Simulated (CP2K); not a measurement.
# A workflow on BSiH4ClO (SMILES OB[SiH2]Cl)

Wanted: a structure relaxation (AM1), then a geometry optimisation, then a band of images between two shapes (AM1) of BSiH4ClO. 

The calculation is run with CP2K 2026.2.

1 further run of the same task is left out (set aside as unsound or not needed).

### 1 The molecule

BSiH4ClO has 8 atoms, charge 0, and is taken as a singlet. As SMILES, `OB[SiH2]Cl`. Geometry: relaxed at GFN2-xTB. This is one conformer, not always the lowest. The run starts from this shape.

Bond lengths: O1–B2 1.328 Å, B2–Si3 1.983 Å, Si3–Cl4 2.049 Å, O1–H5 0.959 Å, B2–H6 1.179 Å, Si3–H7 1.466 Å, Si3–H8 1.476 Å. Angles: O1–B2–Si3 123.7°, B2–Si3–Cl4 109.2°, O1–B2–H6 112.8°, Si3–B2–H6 123.5°, B2–O1–H5 119.3°, B2–Si3–H7 118.1°, B2–Si3–H8 114.2°, Cl4–Si3–H7 105.0°, Cl4–Si3–H8 103.6°, H7–Si3–H8 105.3°.

### 2 A geometry optimisation at AM1 (run 1)

qs.inp

```
&GLOBAL
   PROJECT qs
   RUN_TYPE GEO_OPT
   PRINT_LEVEL LOW
&END GLOBAL

# ionic moves
&MOTION
   &GEO_OPT
      OPTIMIZER BFGS
      MAX_ITER 100
      MAX_FORCE 4.5E-04
      RMS_FORCE 3.0E-04
   &END GEO_OPT
   # extra output
   &PRINT
      &TRAJECTORY
         &EACH
            GEO_OPT 1
         &END EACH
      &END TRAJECTORY
      &FORCES ON
         &EACH
            GEO_OPT 1
         &END EACH
      &END FORCES
      &RESTART OFF
      &END RESTART
      &RESTART_HISTORY OFF
      &END RESTART_HISTORY
   &END PRINT
&END MOTION

&FORCE_EVAL
   METHOD Quickstep
   &DFT
      &QS
         METHOD AM1
         EPS_DEFAULT 1.0E-10
         &SE
            &COULOMB
               CUTOFF [angstrom] 50
               RC_RANGE [angstrom] 0
            &END COULOMB
            &EXCHANGE
               CUTOFF [angstrom] 50
               RC_RANGE [angstrom] 0
            &END EXCHANGE
         &END SE
      &END QS
      &POISSON
         PERIODIC NONE
         POISSON_SOLVER ANALYTIC
      &END POISSON
      &SCF
         SCF_GUESS ATOMIC
         EPS_SCF 1.0E-07
         MAX_SCF 100
         ADDED_MOS 4
         &DIAGONALIZATION
            ALGORITHM STANDARD
         &END DIAGONALIZATION
         &MIXING
            METHOD DIRECT_P_MIXING
            ALPHA 0.4
         &END MIXING
      &END SCF
      # extra output
      &PRINT
         &MOMENTS
            PERIODIC F
            REFERENCE COM
            MAX_MOMENT 1
         &END MOMENTS
         &MULLIKEN OFF
         &END MULLIKEN
         &HIRSHFELD OFF
         &END HIRSHFELD
      &END PRINT
   &END DFT
   &SUBSYS
      # box in angstrom
      &CELL
         ABC 12.2 12 11
         PERIODIC NONE
      &END CELL
      &COORD
         O      4.537845     7.230240     6.452130
         B      5.860655     7.149750     6.360760
         Si     6.807075     5.777410     5.286010
         Cl     6.839575     4.011490     6.323750
         H      3.995355     6.587350     5.991440
         H      6.413305     7.988510     6.977250
         H      8.204645     6.029030     4.919830
         H      6.130465     5.425520     4.022750
      &END COORD
   &END SUBSYS
&END FORCE_EVAL
```

Started as:

```
$ OMP_NUM_THREADS=1 cp2k.psmp qs.inp > qs.out
```

The log of the run:

```text
CP2K| version string:                                       CP2K version 2026.2
 CP2K| Input file name                                                    qs.inp

 GLOBAL| Basis set file name                                           BASIS_SET
 GLOBAL| Potential file name                                           POTENTIAL
 GLOBAL| Coordinate file name                                      __STD_INPUT__
 GLOBAL| Method name                                                        CP2K
 GLOBAL| Project name                                                         qs
 GLOBAL| Run type                                                        GEO_OPT
 GLOBAL| FFT library                                                       FFTW3
 GLOBAL| Diagonalization library                                       ScaLAPACK
 GLOBAL| Global print level                                                  LOW
 GLOBAL| Total number of message passing processes                             1
 GLOBAL| Number of threads for this process                                    1
 GLOBAL| CPU model name                                                  UNKNOWN

 GENERATE|  Preliminary Number of Bonds generated:                             0
 GENERATE|  Achieved consistency in connectivity generation.

                                   2008 - 2015

 SEMIEMPIRICAL|                             Coulomb Integral cutoff/taper values
 SEMIEMPIRICAL| Cutoff [a.u.]                                             94.486
 SEMIEMPIRICAL| Taper  [a.u.]                                             94.486
 SEMIEMPIRICAL| Range  [a.u.]                                              0.000

 SEMIEMPIRICAL|                            Exchange Integral cutoff/taper values
 SEMIEMPIRICAL| Cutoff [a.u.]                                             94.486
 SEMIEMPIRICAL| Taper  [a.u.]                                             94.486
 SEMIEMPIRICAL| Range  [a.u.]                                              0.000

 TOTAL NUMBERS AND MAXIMUM NUMBERS

  Total number of            - Atomic kinds:                                   5
                             - Atoms:                                          8
                             - Shell sets:                                    12
                             - Shells:                                        12
                             - Primitive Cartesian functions:                 72
                             - Cartesian basis functions:                     20
                             - Spherical basis functions:                     20

  Maximum angular momentum of the orbital basis functions:                     1

 SCF PARAMETERS         Density guess:                                    ATOMIC
                        --------------------------------------------------------
                        max_scf:                                             100
                        max_scf_history:                                       0
                        max_diis:                                              4
                        --------------------------------------------------------
                        eps_scf:                                        1.00E-07
                        eps_scf_history:                                0.00E+00
                        eps_diis:                                       1.00E-01
                        eps_eigval:                                     1.00E-05
                        --------------------------------------------------------
                        level_shift [a.u.]:                             0.000000
                        added MOs                                         4    0
                        --------------------------------------------------------
                        Mixing method:                           DIRECT_P_MIXING
                        --------------------------------------------------------
                        No outer SCF

 BFGS| Use rational function optimization for step estimation:                NO
 BFGS| Use model Hessian for initial guess:                                  YES
 BFGS| Restart Hessian:                                                       NO
 BFGS| Trust radius:                                                       0.472

 *******************************************************************************
 ***                     STARTING GEOMETRY OPTIMIZATION                      ***
 ***                                   BFGS                                  ***
 *******************************************************************************

 Extrapolation method: initial_guess

 Number of electrons:                                                         24
 Number of occupied orbitals:                                                 12
 Number of molecular orbitals:                                                16

 Number of orbital functions:                                                 20
 Number of independent orbital functions:                                     20

 SCF WAVEFUNCTION OPTIMIZATION

[... 38 lines left out ...]
 SE_DIPOLE| Dipole type                                             non-periodic
[... 68 lines left out ...]
 OPT| Total energy [hartree]                                      -33.2499472689
[... 72 lines left out ...]
 SE_DIPOLE| Dipole type                                             non-periodic
[... 51 lines left out ...]
  Step     Update method      Time    Convergence         Total energy    Change
[... 60 lines left out ...]
 OPT| Convergence limit for maximum gradient                        0.0004500000
[... 73 lines left out ...]
 OPT| Convergence limit for maximum step size                       0.0030000000
[... 63 lines left out ...]
 SE_DIPOLE| Moment [a.u.]           0.26035445      -0.14545614       0.61344814
[... 68 lines left out ...]
  *** SCF run converged in    15 steps ***
[... 40 lines left out ...]
 OPT| Maximum gradient is converged                                           NO
[... 72 lines left out ...]
 OPT| Maximum step size is converged                                          NO
[... 57 lines left out ...]
 SE_DIPOLE| Moment [Debye]          0.67930000      -0.34247954       1.51054932
[... 71 lines left out ...]
  Total energy [eV]:                                         -904.88760152921111
[... 36 lines left out ...]
 OPT| Convergence limit for RMS gradient                            0.0003000000
[... 71 lines left out ...]
 OPT| Convergence limit for RMS step size                           0.0015000000
[... 59 lines left out ...]
 SE_DIPOLE| Derivative [a.u.]       0.00000000       0.00000000       0.00000000
[... 71 lines left out ...]
  Heat of formation [kcal/mol]:                              -111.22610602172206
[... 34 lines left out ...]
 OPT| RMS gradient is converged                                              YES
[... 68 lines left out ...]
 OPT| RMS step size is converged                                              NO
[... 61 lines left out ...]
 OPT| Total energy [hartree]                                      -33.2540224249
[... 70 lines left out ...]
 SE_DIPOLE| Dipole type                                             non-periodic
[... 51 lines left out ...]
  Step     Update method      Time    Convergence         Total energy    Change
[... 54 lines left out ...]
 OPT| Convergence limit for maximum gradient                        0.0004500000
[... 74 lines left out ...]
 OPT| Convergence limit for maximum step size                       0.0030000000
[... 64 lines left out ...]
 SE_DIPOLE| Moment [a.u.]          -0.07795958      -0.11225375       0.20635871
[... 70 lines left out ...]
  *** SCF run converged in    17 steps ***
[... 40 lines left out ...]
 OPT| Maximum gradient is converged                                           NO
[... 72 lines left out ...]
 OPT| Maximum step size is converged                                          NO
[... 65 lines left out ...]
 SE_DIPOLE| Moment [Debye]         -0.29825823      -0.27661965       0.37845920
[... 72 lines left out ...]
  Total energy [eV]:                                         -904.96716238582610
[... 36 lines left out ...]
 OPT| Convergence limit for RMS gradient                            0.0003000000
[... 74 lines left out ...]
 OPT| Convergence limit for RMS step size                           0.0015000000
[... 61 lines left out ...]
 SE_DIPOLE| Derivative [a.u.]       0.00000000       0.00000000       0.00000000
[... 74 lines left out ...]
  Heat of formation [kcal/mol]:                              -113.07823331752461
[... 34 lines left out ...]
 OPT| RMS gradient is converged                                               NO
[... 70 lines left out ...]
 OPT| RMS step size is converged                                              NO
[... 62 lines left out ...]
 OPT| Total energy [hartree]                                      -33.2569814057
[... 70 lines left out ...]
 SE_DIPOLE| Dipole type                                             non-periodic
[... 51 lines left out ...]
  Step     Update method      Time    Convergence         Total energy    Change
[... 56 lines left out ...]
 OPT| Convergence limit for maximum gradient                        0.0004500000
[... 71 lines left out ...]
 OPT| Convergence limit for maximum step size                       0.0030000000
[... 57 lines left out ...]
 SE_DIPOLE| Moment [a.u.]          -0.15866080      -0.10938044       0.10299344
[... 63 lines left out ...]
  *** SCF run converged in    10 steps ***
[... 6 lines left out ...]
  Total energy [eV]:                                         -904.96865847986771

  Atomic reference energy [eV]:                               900.06468264752027
  Heat of formation [kcal/mol]:                              -113.08837820829760

 SE_DIPOLE| Dipole type                                             non-periodic
 SE_DIPOLE| Moment [a.u.]          -0.15784685      -0.10889681       0.10335603
 SE_DIPOLE| Moment [Debye]         -0.40120665      -0.27678804       0.26270480
 SE_DIPOLE| Derivative [a.u.]       0.00000000       0.00000000       0.00000000

 ENERGY| Total FORCE_EVAL ( QS ) energy [hartree]            -33.256987709642999

 OPT| **************************************************************************
 OPT| Step number                                                             56
 OPT| Optimization method                                                   BFGS
 OPT| Total energy [hartree]                                      -33.2569877096
 OPT| Effective energy change [hartree]                            -0.0000002590
 OPT| Predicted energy change [hartree]                            -0.0000001984
 OPT| Scaling factor                                                0.9912053831
 OPT| Step size                                                     0.0020104575
 OPT| Trust radius                                                  0.4724315332
 OPT| Decrease in energy                                                     YES
 OPT| Used time [s]                                                        0.013
 OPT|
 OPT| Maximum step size                                             0.0020104575
 OPT| Convergence limit for maximum step size                       0.0030000000
 OPT| Maximum step size is converged                                         YES
 OPT|
 OPT| RMS step size                                                 0.0007938825
 OPT| Convergence limit for RMS step size                           0.0015000000
 OPT| RMS step size is converged                                             YES
 OPT|
 OPT| Maximum gradient                                              0.0001776242
 OPT| Convergence limit for maximum gradient                        0.0004500000
 OPT| Maximum gradient is converged                                          YES
 OPT|
 OPT| RMS gradient                                                  0.0000576231
 OPT| Convergence limit for RMS gradient                            0.0003000000
 OPT| RMS gradient is converged                                              YES
 OPT| **************************************************************************
 OPT| Estimated peak process memory after this step [MiB]                    139

 *******************************************************************************
 ***                    GEOMETRY OPTIMIZATION COMPLETED                      ***
 *******************************************************************************

 write_final_structure: Optimization converged, writing XYZ file gladly:
  qs-FINAL-1_56.xyz

 write_final_structure: Optimization converged, writing CIF file gladly:
  qs-FINAL-1_56.cif

 write_final_structure: Done!

                    Reevaluating energy at the minimum

 Extrapolation method: ASPC

 Number of electrons:                                                         24
 Number of occupied orbitals:                                                 12
 Number of molecular orbitals:                                                16

 Number of orbital functions:                                                 20
 Number of independent orbital functions:                                     20

 SCF WAVEFUNCTION OPTIMIZATION

  Step     Update method      Time    Convergence         Total energy    Change
  ------------------------------------------------------------------------------
     1 P_Mix/Diag. 0.40E+00    0.0     0.00053500       -33.2569870135 -3.33E+01
     2 P_Mix/Diag. 0.40E+00    0.0     0.00040798       -33.2569872115 -1.98E-07
     3 DIIS/Diag.  0.46E-04    0.0     0.00052376       -33.2569873630 -1.52E-07
     4 DIIS/Diag.  0.13E-04    0.0     0.00002395       -33.2569877080 -3.45E-07
     5 DIIS/Diag.  0.22E-04    0.0     0.00001663       -33.2569877049  3.06E-09
     6 DIIS/Diag.  0.16E-04    0.0     0.00004483       -33.2569877072 -2.24E-09
     7 DIIS/Diag.  0.14E-06    0.0     0.00000033       -33.2569877096 -2.48E-09
     8 DIIS/Diag.  0.61E-07    0.0     0.00000005       -33.2569877096 -2.84E-13

  *** SCF run converged in     8 steps ***

  Core-core repulsion energy [eV]:                           1233.08919137016233
  Core Hamiltonian energy [eV]:                             -1453.41296288625040
  Two-electron integral energy [eV]:                        -1369.28977392758952
  Electronic energy [eV]:                                   -2138.05784985004493

  Total energy [eV]:                                         -904.96865847988261

  Atomic reference energy [eV]:                               900.06468264752027
  Heat of formation [kcal/mol]:                              -113.08837820864093

 SE_DIPOLE| Dipole type                                             non-periodic
 SE_DIPOLE| Moment [a.u.]          -0.15784646      -0.10889759       0.10335585
 SE_DIPOLE| Moment [Debye]         -0.40120565      -0.27679003       0.26270435
 SE_DIPOLE| Derivative [a.u.]       0.00000000       0.00000000       0.00000000

 ENERGY| Total FORCE_EVAL ( QS ) energy [hartree]            -33.256987709643440

 MEMORY| Estimated peak process memory [MiB]                                 139

 -------------------------------------------------------------------------------
 -                                                                             -
 -                                T I M I N G                                  -
 -                                                                             -
 -------------------------------------------------------------------------------
 SUBROUTINE                       CALLS  ASD         SELF TIME        TOTAL TIME
                                MAXIMUM       AVERAGE  MAXIMUM  AVERAGE  MAXIMUM
 CP2K                                 1  1.0    0.002    0.002    1.059    1.059
 cp_geo_opt                           1  2.0    0.000    0.000    1.054    1.054
 geoopt_bfgs                          1  3.0    0.007    0.007    1.054    1.054
 cp_eval_at                          58  4.0    0.005    0.005    1.017    1.017
 qs_forces                           57  5.0    0.004    0.004    1.001    1.001
 qs_energies                         58  6.0    0.002    0.002    0.949    0.949
 scf_env_do_scf                      58  7.0    0.001    0.001    0.860    0.860
 scf_env_do_scf_inner_loop          894  8.0    0.026    0.026    0.859    0.859
 qs_scf_new_mos                     894  9.0    0.005    0.005    0.600    0.600
 calculate_dm_sparse                951 10.0    0.002    0.002    0.407    0.407
 cp_dbcsr_plus_fm_fm_t              951 11.0    0.006    0.006    0.403    0.403
 dbcsr_multiply_generic             951 12.0    0.019    0.019    0.304    0.304
 rebuild_ks_matrix                  951  9.8    0.001    0.001    0.200    0.200
 build_se_fock_matrix               951 10.8    0.005    0.005    0.199    0.199
 qs_ks_update_qs_env                894  9.0    0.002    0.002    0.188    0.188
 -------------------------------------------------------------------------------

 -------------------------------------------------------------------------------
```

It took 1.2 s on 1 thread of Arm Neoverse V2, shared host.

Steps, from the record of the run:

```csv
step,energy from the first frame kept (eV),largest force (eV/Å)
1,0.0000,1.0022
4,-0.1052,0.2208
7,-0.1099,0.0423
10,-0.1107,0.0177
13,-0.1109,0.0131
16,-0.1110,0.0223
19,-0.1118,0.0956
22,-0.1069,0.3697
25,-0.1161,0.5335
28,-0.1295,0.8672
31,-0.1128,1.3606
34,-0.1250,1.2738
37,-0.1307,1.1885
40,-0.1619,0.6737
43,-0.1825,0.3463
46,-0.1901,0.1217
49,-0.1911,0.0642
52,-0.1915,0.0217
55,-0.1916,0.0166
57,-0.1916,0.0097
```

After the run. Bond lengths: O1–B2 1.322 Å, B2–Si3 1.859 Å, Si3–Cl4 2.090 Å, O1–H5 0.965 Å, B2–H6 1.201 Å, Si3–H7 1.464 Å, Si3–H8 1.464 Å. Angles: O1–B2–Si3 130.7°, B2–Si3–Cl4 111.7°, O1–B2–H6 110.2°, Si3–B2–H6 119.1°, B2–O1–H5 109.8°, B2–Si3–H7 108.4°, B2–Si3–H8 108.5°, Cl4–Si3–H7 109.5°, Cl4–Si3–H8 109.5°, H7–Si3–H8 109.1°.

[end of part 1 of 2]
